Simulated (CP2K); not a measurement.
# C2H3Ge (SMILES C#[C][GeH2]), step by step

We compute a structure relaxation (GFN1-xTB), then vibrational wavenumbers of C2H3Ge. 

The results are computed with CP2K 2026.2.

4 further runs of the same task are left out: 1 that didn't finish, 3 set aside as unsound or not needed.

### 1 The system as given

C2H3Ge has 6 atoms, charge 0, and is taken as a doublet. SMILES: `C#[C][GeH2]`. Geometry: a GFN2-xTB relaxation, a rough one for these elements and not checked as a minimum. The run starts from this shape.

Bond lengths: C1–C2 1.207 Å, C2–Ge3 1.912 Å, C1–H4 1.054 Å, Ge3–H5 1.551 Å, Ge3–H6 1.551 Å. Angles: C1–C2–Ge3 173.6°, C2–C1–H4 176.4°, C2–Ge3–H5 102.8°, C2–Ge3–H6 102.8°, H5–Ge3–H6 103.4°.

### 2 A geometry optimisation at GFN1-xTB (run 1)

File molecule.xyz:

```xyz
6

C     -0.590780    -1.628710    -0.117990
C     -0.063930    -0.549080    -0.003790
Ge     0.950050     1.056040     0.225510
H     -1.106830    -2.540660    -0.231450
H      0.715780     1.803580    -1.113050
H      0.095710     1.858820     1.240770
```

File calc.inp:

```
&GLOBAL
   PROJECT calc
   RUN_TYPE GEO_OPT
   PRINT_LEVEL LOW
&END

&FORCE_EVAL
   METHOD QUICKSTEP
   &DFT
      CHARGE 0
      MULTIPLICITY 2
      UKS T
      # Quickstep
      &QS
         METHOD XTB
         EPS_DEFAULT 1.0E-10
         &XTB
            GFN_TYPE 1
            CHECK_ATOMIC_CHARGES F
         &END
      &END
      # no periodic images
      &POISSON
         PERIODIC NONE
         POISSON_SOLVER ANALYTIC
      &END
      # self-consistent field
      &SCF
         SCF_GUESS ATOMIC
         EPS_SCF 1.0E-07
         MAX_SCF 100
         ADDED_MOS 2
         &DIAGONALIZATION
            ALGORITHM STANDARD
         &END
         &MIXING
            METHOD BROYDEN_MIXING
            ALPHA 0.3
            NBUFFER 8
         &END
         &SMEAR ON
            METHOD FERMI_DIRAC
            ELECTRONIC_TEMPERATURE [K] 300
         &END
      &END
      # extra output
      &PRINT
         &MOMENTS
            PERIODIC F
            REFERENCE COM
            MAX_MOMENT 1
         &END
         &MULLIKEN OFF
         &END
         &HIRSHFELD OFF
         &END
      &END
   &END
   # structure
   &SUBSYS
      # vacuum box
      &CELL
         ABC [angstrom] 18.1 20.4 18.4
         PERIODIC NONE
      &END
      &TOPOLOGY
         COORD_FILE_NAME molecule.xyz
         COORD_FILE_FORMAT XYZ
         &CENTER_COORDINATES
         &END
      &END
   &END
&END

&MOTION
   &GEO_OPT
      OPTIMIZER LBFGS
      MAX_ITER 100
      MAX_FORCE 1.0E-04
      RMS_FORCE 6.7E-05
   &END
   # extra output
   &PRINT
      &TRAJECTORY
         &EACH
            GEO_OPT 1
         &END
      &END
      &FORCES ON
         &EACH
            GEO_OPT 1
         &END
      &END
      &RESTART OFF
      &END
      &RESTART_HISTORY OFF
      &END
   &END
&END
```

The run is started by

```
OMP_NUM_THREADS=1 cp2k.psmp -i calc.inp -o calc.out
```

Standard output:

```text
CP2K| version string:                                       CP2K version 2026.2
[...]
 GLOBAL| Method name                                                        CP2K
[...]
 GLOBAL| Run type                                                        GEO_OPT
[...]
                             - Atoms:                                          6
[...]
                             - Spherical basis functions:                     23
[...]
 Number of electrons:                                                          8
[...]
 *** WARNING in qs_mo_occupation.F:159 :: Fermi-Dirac smearing includes ***
 *** the last MO => Add more MOs for proper smearing.                   ***
     1 NoMix/Diag. 0.30E+00    0.0     0.59932137        -7.2812273705 -7.28E+00
[...]
  *** SCF run converged in    45 steps ***
[...]
 ENERGY| Total FORCE_EVAL ( QS ) energy [hartree]             -7.374480874121732
[...]
 OPT| Step number                                                              1
[...]
 OPT| Total energy [hartree]                                       -7.3750132166
[...]
 OPT| Step number                                                             23
[...]
 OPT| Total energy [hartree]                                       -7.3763676071
[...]
 OPT| Step number                                                             24
[...]
 OPT| Total energy [hartree]                                       -7.3763676473
[...]
 ***                    GEOMETRY OPTIMIZATION COMPLETED                      ***
[...]
    20 Broy./Diag. 0.30E+00    0.0     0.00000006        -7.3763676288 -1.50E-07
  *** SCF run converged in    20 steps ***
[...]
  Fermi energy:                                                -0.36966587028522
[...]
 TB_DIPOLE| Moment [Debye]          0.01363324      -0.55585668       0.01667123
 TB_DIPOLE| Derivative [a.u.]       0.00000000       0.00000000       0.00000000
 ENERGY| Total FORCE_EVAL ( QS ) energy [hartree]             -7.376367628789508
[...]
```

Run time: 3.6 s. Hardware: 1 thread of Arm Neoverse N1, shared host; peak memory 0.15 GiB.

### 3 Vibrational wavenumbers at GFN1-xTB (run 2)

File molecule.xyz:

```xyz
6

C      8.525342     8.897133     9.015910
C      8.994177    10.014765     9.113118
Ge    10.005248    11.602099     9.342192
H      8.061492     7.946595     8.916056
H      9.898992    12.365087     8.049526
H      9.285090    12.419830    10.380037
```

File cp2k_ase.py:

```python
import numpy as np
from ase.io import read
from ase.calculators.cp2k import CP2K
from ase.vibrations import Vibrations
from ase.thermochemistry import IdealGasThermo

atoms = read("molecule.xyz")
atoms.set_cell([17.9, 20.5, 18.3])
atoms.center()
inp = """
&FORCE_EVAL
   METHOD Quickstep
   &DFT
      MULTIPLICITY 2
      SPIN_POLARIZED T
      &QS
         METHOD XTB
         EPS_DEFAULT 1.0E-10
         &XTB
            GFN_TYPE 1
            CHECK_ATOMIC_CHARGES F
         &END XTB
      &END QS
      &POISSON
         PERIODIC NONE
         POISSON_SOLVER ANALYTIC
      &END POISSON
      &SCF
         SCF_GUESS ATOMIC
         EPS_SCF 1.0E-08
         MAX_SCF 100
         ADDED_MOS 2
         &DIAGONALIZATION
            ALGORITHM STANDARD
         &END DIAGONALIZATION
         &MIXING
            METHOD BROYDEN_MIXING
            ALPHA 0.3
            NBUFFER 8
         &END MIXING
         &SMEAR ON
            METHOD FERMI_DIRAC
            ELECTRONIC_TEMPERATURE [K] 300
         &END SMEAR
      &END SCF
      &PRINT
         &MOMENTS
            PERIODIC F
            REFERENCE COM
            MAX_MOMENT 1
         &END MOMENTS
         &MULLIKEN OFF
         &END MULLIKEN
         &HIRSHFELD OFF
         &END HIRSHFELD
      &END PRINT
   &END DFT
   &SUBSYS
   &END SUBSYS
&END FORCE_EVAL
"""
calculator = CP2K(command="cp2k.psmp -s", label="calc", inp=inp, basis_set=None, basis_set_file=None, potential_file=None, pseudo_potential=None, xc=None, cutoff=None, max_scf=None, charge=None, uks=False,
            force_eval_method=None, print_level="LOW", poisson_solver=None, stress_tensor=False)
atoms.calc = calculator
energy = atoms.get_potential_energy()
print(f"energy {energy:.6f} eV")
vib = Vibrations(atoms, delta=0.005)
vib.run()
vib.summary()
modes = vib.get_energies()[-12:]
thermo = IdealGasThermo(vib_energies=modes, potentialenergy=energy, atoms=atoms, geometry="nonlinear", symmetrynumber=1, spin=0.5, ignore_imag_modes=True)
thermo.get_gibbs_energy(temperature=298.15, pressure=101325.0)
```

The run is started by

```
OMP_NUM_THREADS=1 python cp2k_ase.py
```

Standard output:

```text
energy -200.721174 eV
---------------------
  #    meV     cm^-1
---------------------
  0    0.1i      0.9i
  1    0.0i      0.1i
  2    0.0i      0.0i
  3    0.0       0.3
  4    0.2       1.6
  5    0.6       4.7
  6   22.8     183.7
  7   24.6     198.1
  8   63.6     513.0
  9   73.3     591.2
 10   75.9     612.5
 11   80.3     647.5
 12   83.9     676.9
 13  101.2     816.4
 14  255.6    2061.2
 15  255.7    2062.6
 16  261.4    2108.4
 17  409.5    3303.2
---------------------
Zero-point energy: 0.854 eV
Enthalpy components at T = 298.15 K:
===============================
Enthalpy components at T = 298.15 K:
===============================
E_pot               -200.721 eV
E_ZPE                  0.854 eV
Cv_trans (0->T)        0.039 eV
Cv_rot (0->T)          0.039 eV
Cv_vib (0->T)          0.055 eV
-------------------------------
U                   -199.735 eV
===============================
(C_v -> C_p)           0.026 eV
-------------------------------
H                   -199.710 eV
===============================

Entropy components at T = 298.15 K and P = 101325.0 Pa:
=================================================
{"":15s}{"S":13s}     {"T*S:13s}
S_trans (1 bar)    0.0017230 eV/K        0.514 eV
S_rot              0.0009897 eV/K        0.295 eV
S_elec             0.0000597 eV/K        0.018 eV
S_vib              0.0002978 eV/K        0.089 eV
S (1 bar -> P)    -0.0000011 eV/K       -0.000 eV
-------------------------------------------------
S                  0.0030691 eV/K        0.915 eV
=================================================

Free energy components at T = 298.15 K and P = 101325.0 Pa:
=======================
    H       -199.710 eV
 -T*S         -0.915 eV
-----------------------
    G       -200.625 eV
=======================
```

calc.out:

```text
CP2K| version string:                                       CP2K version 2026.2
 CP2K| Input file name                                                  calc.inp

 GLOBAL| Basis set file name                                           BASIS_SET
 GLOBAL| Potential file name                                           POTENTIAL
 GLOBAL| Coordinate file name                                      __STD_INPUT__
 GLOBAL| Method name                                                        CP2K
 GLOBAL| Project name                                                       calc
 GLOBAL| Run type                                                   ENERGY_FORCE
 GLOBAL| FFT library                                                       FFTW3
 GLOBAL| Diagonalization library                                       ScaLAPACK
 GLOBAL| Global print level                                                  LOW
 GLOBAL| Total number of message passing processes                             1
 GLOBAL| Number of threads for this process                                    1
 GLOBAL| CPU model name                                                  UNKNOWN

 GENERATE|  Preliminary Number of Bonds generated:                             0
 GENERATE|  Achieved consistency in connectivity generation.

 *** WARNING in qs_kind_types.F:2330 :: Information provided in the input ***
 *** file regarding BASIS for KIND <C> will be ignored!                   ***

 *** WARNING in qs_kind_types.F:2330 :: Information provided in the input ***
 *** file regarding BASIS for KIND <Ge> will be ignored!                  ***

 *** WARNING in qs_kind_types.F:2330 :: Information provided in the input ***
 *** file regarding BASIS for KIND <H> will be ignored!                   ***

 TOTAL NUMBERS AND MAXIMUM NUMBERS

[... 108 lines left out ...]
  Electronic energy:                                            0.01373250286500
[... 6 lines left out ...]
  Total energy:                                                -7.37636774045719
[... 5 lines left out ...]
 TB_DIPOLE| Moment [Debye]          0.01363467      -0.55585681       0.01667108
[... 51 lines left out ...]
  Repulsive potential energy:                                   0.14472301346676
[... 5 lines left out ...]
  Fermi energy:                                                -0.36966403247780
[... 6 lines left out ...]
 TB_DIPOLE| Moment [a.u.]           0.00549104      -0.21866448       0.00654051
[... 58 lines left out ...]
  Core Hamiltonian energy:                                     -7.53377244498871
[... 5 lines left out ...]
  Electronic entropic energy:                                  -0.00131704147593
[... 6 lines left out ...]
 TB_DIPOLE| Ref. Point [Bohr]      18.13067898      21.03405909      17.39230690
[... 63 lines left out ...]
  *** SCF run converged in    35 steps ***
[... 5 lines left out ...]
  Dispersion energy:                                           -0.00146033489565
[... 7 lines left out ...]
 TB_DIPOLE| Dipole type                                             non-periodic
[... 26 lines left out ...]
  Step     Update method      Time    Convergence         Total energy    Change
[... 33 lines left out ...]
  *** SCF run converged in    31 steps ***

  Core Hamiltonian energy:                                     -7.53509504574854
  Repulsive potential energy:                                   0.14777564740670
  Electronic energy:                                            0.01376306123302
  DFTB3 3rd order energy:                                       0.00001899426823
  Dispersion energy:                                           -0.00146106670447
  Correction for halogen bonding:                               0.00000000000000
  Electronic entropic energy:                                  -0.00131704147593
  Fermi energy:                                                -0.36968412982338

  Total energy:                                                -7.37631545102099
  Total energy (extrapolated to T->0):                         -7.37565693028303

 TB_DIPOLE| Dipole type                                             non-periodic
 TB_DIPOLE| Ref. Point [Bohr]      18.12954055      21.03519752      17.39230690
 TB_DIPOLE| Moment [a.u.]           0.00566922      -0.21852536       0.00663099
 TB_DIPOLE| Moment [Debye]          0.01440972      -0.55543602       0.01685428
 TB_DIPOLE| Derivative [a.u.]       0.00000000       0.00000000       0.00000000

 ENERGY| Total FORCE_EVAL ( QS ) energy [hartree]             -7.376315448771015

 Extrapolation method: ASPC

 Spin 1

 Number of electrons:                                                          8
 Number of occupied orbitals:                                                  8
 Number of molecular orbitals:                                                10

 Spin 2

 Number of electrons:                                                          7
 Number of occupied orbitals:                                                  8
 Number of molecular orbitals:                                                 9

 Number of orbital functions:                                                 23
 Number of independent orbital functions:                                     23

 SCF WAVEFUNCTION OPTIMIZATION

  Step     Update method      Time    Convergence         Total energy    Change
  ------------------------------------------------------------------------------
     1 NoMix/Diag. 0.30E+00    0.0     0.00616788        -7.3761494562 -7.38E+00
     2 Mixing/Diag.0.30E+00    0.0     0.36119476        -7.3757940720  3.55E-04
     3 Broy./Diag. 0.30E+00    0.0     0.35489965        -7.3799435588 -4.15E-03
     4 Broy./Diag. 0.30E+00    0.0     0.00666245
```

It took 6.9 s on 1 thread of Arm Neoverse N1, shared host; peak memory 0.15 GiB.

### 4 What came out

```
       quantity                                   value
run 1, GFN1-xTB  no result (the spin typed was ignored)
run 2, GFN1-xTB  no result (the spin typed was ignored)
```

In words: 2 of the 2 runs ended normally but are set aside, since settings or state are in doubt.
